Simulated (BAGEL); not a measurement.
**HF/6-31G(d) (density fitting with qzvpp-jkfit, spherical functions) run of GaH3Se (SMILES [GaH2][SeH])**

What is the energy change on altering one bond length of GaH3Se at HF/6-31G* (density fitting with qzvpp-jkfit, spherical functions)? 

The calculation is run with BAGEL 1.2.2.

1 further run of the same task is left out (it didn't finish).

**1. The molecule**

GaH3Se: 5 atoms, total charge 0, spin state singlet. As SMILES, `[GaH2][SeH]`. The coordinates come from a PBE0-D4/def2-TZVP relaxation.

Bond lengths: Ga1–Se2 2.322 Å, Ga1–H3 1.560 Å, Ga1–H4 1.560 Å, Se2–H5 1.468 Å. Angles: Ga1–Se2–H5 93.6°, Se2–Ga1–H3 118.4°, Se2–Ga1–H4 115.1°, H3–Ga1–H4 126.5°.

**2. The energy at HF/6-31G(d) (density fitting with qzvpp-jkfit, spherical functions)**

File input.json:

```json
{ "bagel" : [

{
  "title" : "molecule",
  "basis" : "6-31gs.json",
  "df_basis" : "qzvpp-jkfit",
  "angstrom" : true,
  "geometry" : [
    { "atom" : "Ga", "xyz" : [      -0.491300,      -0.510600,      -0.176500 ] },
    { "atom" : "Se", "xyz" : [       0.747000,       1.439100,      -0.414500 ] },
    { "atom" : "H", "xyz" : [      -0.183900,      -1.440400,       1.037800 ] },
    { "atom" : "H", "xyz" : [      -1.567500,      -0.750300,      -1.280000 ] },
    { "atom" : "H", "xyz" : [       1.545600,       1.188600,       0.791900 ] }
  ]
},

{
  "title" : "hf"
},

{
  "title" : "print",
  "file" : "orbitals.molden",
  "orbitals" : true
}

]}
```

The basis set 6-31G* is read from a file made from the Basis Set Exchange's data (not shown).

Started as:

```console
$ BAGEL_NUM_THREADS=1 BAGEL input.json > input.out
```

Standard output:

```text
* using 1 threads per process

  ===============================================================
  ===============================================================

  *** Geometry ***

  { "atom" : "Ga", "xyz" : [     -0.928422,     -0.964894,     -0.333537 ] },
  { "atom" : "Se", "xyz" : [      1.411625,      2.719505,     -0.783291 ] },
  { "atom" : "H", "xyz" : [     -0.347521,     -2.721962,      1.961158 ] },
  { "atom" : "H", "xyz" : [     -2.962146,     -1.417862,     -2.418849 ] },
  { "atom" : "H", "xyz" : [      2.920761,      2.246128,      1.496474 ] },

  Number of auxiliary basis functions:      586

  Since a DF basis is specified, we compute 2- and 3-index integrals:
    o Being stored without compression. Storage requirement is 0.023 GB

  Number of basis functions:       70
  Number of electrons      :       68

    * METHOD: MOLECULE                             0.37

  *** RHF ***

  === Nuclear Repulsion ===
   290.5987612895

      * DIIS with orbital gradients will be used.

  === RHF iteration (6-31gs.json) ===
      0      -4324.19241278          0.01145252           0.14
      1      -4324.25318949          0.00699386           0.13
      2      -4324.26753423          0.00107397           0.14
      3      -4324.26841904          0.00036888           0.14
      4      -4324.26850370          0.00011395           0.13
      5      -4324.26850904          0.00002468           0.13
      6      -4324.26850966          0.00000800           0.14
      7      -4324.26850976          0.00000205           0.14
      8      -4324.26850976          0.00000075           0.14
      9      -4324.26850976          0.00000031           0.14
     10      -4324.26850976          0.00000009           0.13
     11      -4324.26850976          0.00000004           0.14
     12      -4324.26850976          0.00000001           0.14
     13      -4324.26850976          0.00000000           0.14
    * SCF iteration converged.

    * Permanent dipole moment:
           (    0.122407,     0.485353,    -0.287397) a.u.

    * METHOD: HF                                   2.30

    * METHOD: PRINT                                0.01

  ===============================================================
```

Wall time 2.9 s (1 thread of Intel Xeon 6975P-C (Granite Rapids), shared host); peak memory 0.14 GiB.

**3. The distorted shape at the same level**

File hf.json:

```json
{ "bagel" : [

{
  "title" : "molecule",
  "basis" : "6-31gs.json",
  "df_basis" : "qzvpp-jkfit",
  "angstrom" : "true",
  "geometry" : [
    { "atom" : "Ga", "xyz" : [      -1.481953,      -2.070381,       0.013903 ] },
    { "atom" : "Se", "xyz" : [       0.747000,       1.439100,      -0.414500 ] },
    { "atom" : "H", "xyz" : [      -1.174553,      -3.000181,       1.228203 ] },
    { "atom" : "H", "xyz" : [      -2.558153,      -2.310081,      -1.089597 ] },
    { "atom" : "H", "xyz" : [       1.545600,       1.188600,       0.791900 ] }
  ]
},

{ "title" : "hf", "charge" : 0 },

{ "title" : "print", "file" : "orbitals.molden", "orbitals" : "true" }

]}
```

The basis set 6-31G* is read from a file made from the Basis Set Exchange's data (not shown).

Started as:

```console
$ BAGEL_NUM_THREADS=1 BAGEL hf.json > hf.out
```

Standard output:

```text
* using 1 threads per process

  ===============================================================
  ===============================================================

  *** Geometry ***

  { "atom" : "Ga", "xyz" : [     -2.800485,     -3.912453,      0.026273 ] },
  { "atom" : "Se", "xyz" : [      1.411625,      2.719505,     -0.783291 ] },
  { "atom" : "H", "xyz" : [     -2.219583,     -5.669520,      2.320967 ] },
  { "atom" : "H", "xyz" : [     -4.834209,     -4.365420,     -2.059040 ] },
  { "atom" : "H", "xyz" : [      2.920761,      2.246128,      1.496474 ] },

  Number of auxiliary basis functions:      586

  Since a DF basis is specified, we compute 2- and 3-index integrals:
    o Being stored without compression. Storage requirement is 0.023 GB

  Number of basis functions:       70
  Number of electrons      :       68

    * METHOD: MOLECULE                             0.51

  *** RHF ***

  === Nuclear Repulsion ===
   177.8454183899

      * DIIS with orbital gradients will be used.

  === RHF iteration (6-31gs.json) ===
      0      -4323.98358749          0.01205285           0.14
      1      -4324.01319962          0.01329839           0.13
      2      -4324.12378047          0.00145641           0.13
      3      -4324.12709739          0.00054283           0.09
      4      -4324.12763305          0.00018651           0.09
      5      -4324.12771388          0.00008248           0.09
      6      -4324.12772512          0.00003478           0.08
      7      -4324.12772818          0.00000729           0.08
      8      -4324.12772831          0.00000333           0.08
      9      -4324.12772832          0.00000084           0.08
     10      -4324.12772832          0.00000029           0.08
     11      -4324.12772832          0.00000016           0.07
     12      -4324.12772832          0.00000005           0.10
     13      -4324.12772832          0.00000002           0.13
     14      -4324.12772832          0.00000000           0.13
    * SCF iteration converged.

    * Permanent dipole moment:
           (    1.644375,     2.824888,    -0.528727) a.u.

    * METHOD: HF                                   1.90

    * METHOD: PRINT                                0.01

  ===============================================================
```

Wall time 2.7 s (1 thread of Intel Xeon 6975P-C (Granite Rapids), shared host); peak memory 0.14 GiB.

**4. Outcome**

At HF/6-31G* (density fitting with qzvpp-jkfit, spherical functions):

| quantity | value |
| --- | --- |
| first shape: total energy | -4324.26851 Eh |
| first shape: dipole moment | 1.47 D |
| first shape: HOMO energy | -9.68 eV |
| first shape: LUMO energy | 1.05 eV |
| first shape: HOMO–LUMO gap | 10.74 eV |
| distorted shape: total energy | -4324.12773 Eh |
| distorted shape: dipole moment | 8.42 D |
| distorted shape: HOMO energy | -7.31 eV |
| distorted shape: LUMO energy | -1.42 eV |
| distorted shape: HOMO–LUMO gap | 5.89 eV |
| energy change with the Ga1–Se2 bond stretched from 2.322 to 4.179 Å | 3.831 eV |

In words: One bond (distorted shape) is far stretched, which a spin-restricted single reference describes badly; a broken-symmetry solution may lie lower. With the Ga1–Se2 bond stretched from 2.322 to 4.179 Å the energy rises by 3.83 eV (370 kJ/mol). The first shape isn't relaxed at this level, so the change isn't measured from a minimum. A restricted reference can't describe the breaking bond well at this length.
